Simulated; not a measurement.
# B3Te2: a trial structure relaxed

Where does B3Te2 go from the start given, anti-corundum type (R-3c, No. 167)?

Program: an electronic-structure code. Level of theory: DFT PBE, scalar-relativistic, plane waves, PAW. These are calculated values, not measurements.

## Step 1: The system as given

The structure is trigonal, space group R-3c (No. 167). Conventional cell: a = 6.038 Å, b = 6.038 Å, c = 16.486 Å, α = 90.00°, β = 90.00°, γ = 120.00°. Around B (site symmetry 2) lie 4 Te at 2.35 to 2.50 Å. Te (site symmetry 3) has 6 B at 2.35 to 2.50 Å as nearest neighbours.

Coordinates:

```
CELL_PARAMETERS angstrom
3.01908 1.74307 5.49518
-3.01908 1.74307 5.49518
0.00000 -3.48613 5.49518
ATOMIC_POSITIONS crystal
B 0.05625 0.44375 0.75000
B 0.75000 0.05625 0.44375
B 0.44375 0.75000 0.05625
B 0.94375 0.55625 0.25000
B 0.25000 0.94375 0.55625
B 0.55625 0.25000 0.94375
Te 0.85218 0.85218 0.85218
Te 0.64782 0.64782 0.64782
Te 0.14782 0.14782 0.14782
Te 0.35218 0.35218 0.35218
```

## Step 2: Probe: one point at the start

File input.yaml:

```yaml
crystal:
  lattice:
    - [3.0190783749, 1.7430657124, 5.4951760191]
    - [-3.0190783749, 1.7430657124, 5.4951760191]
    - [0.0, -3.486131425, 5.4951760191]
  atoms:
    - { symbol: B, position: [0.05625, 0.44375, 0.75] }
    - { symbol: B, position: [0.75, 0.05625, 0.44375] }
    - { symbol: B, position: [0.44375, 0.75, 0.05625] }
    - { symbol: B, position: [0.94375, 0.55625, 0.25] }
    - { symbol: B, position: [0.25, 0.94375, 0.55625] }
    - { symbol: B, position: [0.55625, 0.25, 0.94375] }
    - { symbol: Te, position: [0.85218, 0.85218, 0.85218] }
    - { symbol: Te, position: [0.64782, 0.64782, 0.64782] }
    - { symbol: Te, position: [0.14782, 0.14782, 0.14782] }
    - { symbol: Te, position: [0.35218, 0.35218, 0.35218] }
basis:
  ecutwfc: 420
kpoints:
  mp_grid: { grid: [6, 6, 6] }
hamiltonian:
  xc: pbe
scf:
  occupations: { method: gaussian, width: 0.1 }
  lower_state_search: "off"
output:
  forces: true
  stress: true
  eigenvalues: true
```

Command:

```console
$ dft run input.yaml --threads 1 --pin off --max-ram 2560MiB --backend cpu --events-out ev --progress --plain --runs-dir out
```

What it wrote, cut to the lines that bear on the results:

```text
Warning: RAYON_NUM_THREADS=1 ignored (pool sized by the plan → 1); use --threads N
[...]
Pseudopotentials: kind: paw
Pseudopotential: B, paw, valence charge 3, recommended cutoff 420 eV (normal), B.paw
Pseudopotential: Te, paw, valence charge 16, recommended cutoff 420 eV (normal), Te.paw
Functional definition: PBE
[...]
Crystal: 10 atoms, lattice volume = 173.509 Å³
Basis set: ecut = 420 eV, 3361 PW (Γ), exchange–correlation on 90×90×90 points (8 copies of the dense FFT grid, shifted against one another)
Bands: 51, of which v1, the nominal top of the filled ones, is band 41 counted from 1 (40 counted from 0)
Symmetry: 12 space group operations
Space group: R-3c (ITA 167), of the structure as read, at distance tolerance 5.6e-5 Å
[...]
Entropy (-TS):   -0.024312 eV (-2.431 meV/atom)
Fermi energy:    10.039270 eV
[...]
--- Forces (eV/Å), atoms counted from 1 ---
  atom   1  B     -0.43368530     0.00000000    -0.00000000
  atom   2  B      0.21684265    -0.37558248    -0.00000000
  atom   3  B      0.21684265     0.37558248     0.00000000
  atom   4  B      0.43368530     0.00000000    -0.00000000
  atom   5  B     -0.21684265     0.37558248     0.00000000
  atom   6  B     -0.21684265    -0.37558248    -0.00000000
  atom   7  Te     0.00000000    -0.00000000     0.29898349
  atom   8  Te     0.00000000     0.00000000    -0.29898349
[...]
--- Stress (GPa, compression-positive) ---
       -1.575096       0.000000      -0.000000
       -0.000000      -1.575096       0.000000
       -0.000000       0.000000      -1.991175
  P = ⅓ Tr σ = -1.7138 GPa (-17.138 kbar)
--- Band table (eV; the first three rows and the last of 32) ---
[...]
```

It took 18 s on 1 thread of Arm Neoverse V1, shared host; peak memory 0.52 GiB.

The probe gives pressure -1.7 GPa, largest force 0.43 eV/Å, gap on this mesh none (metal). With stress or forces this large, a rough relaxation on a coarse mesh goes ahead of the careful one.

(Part 1 of 3 ends here.)
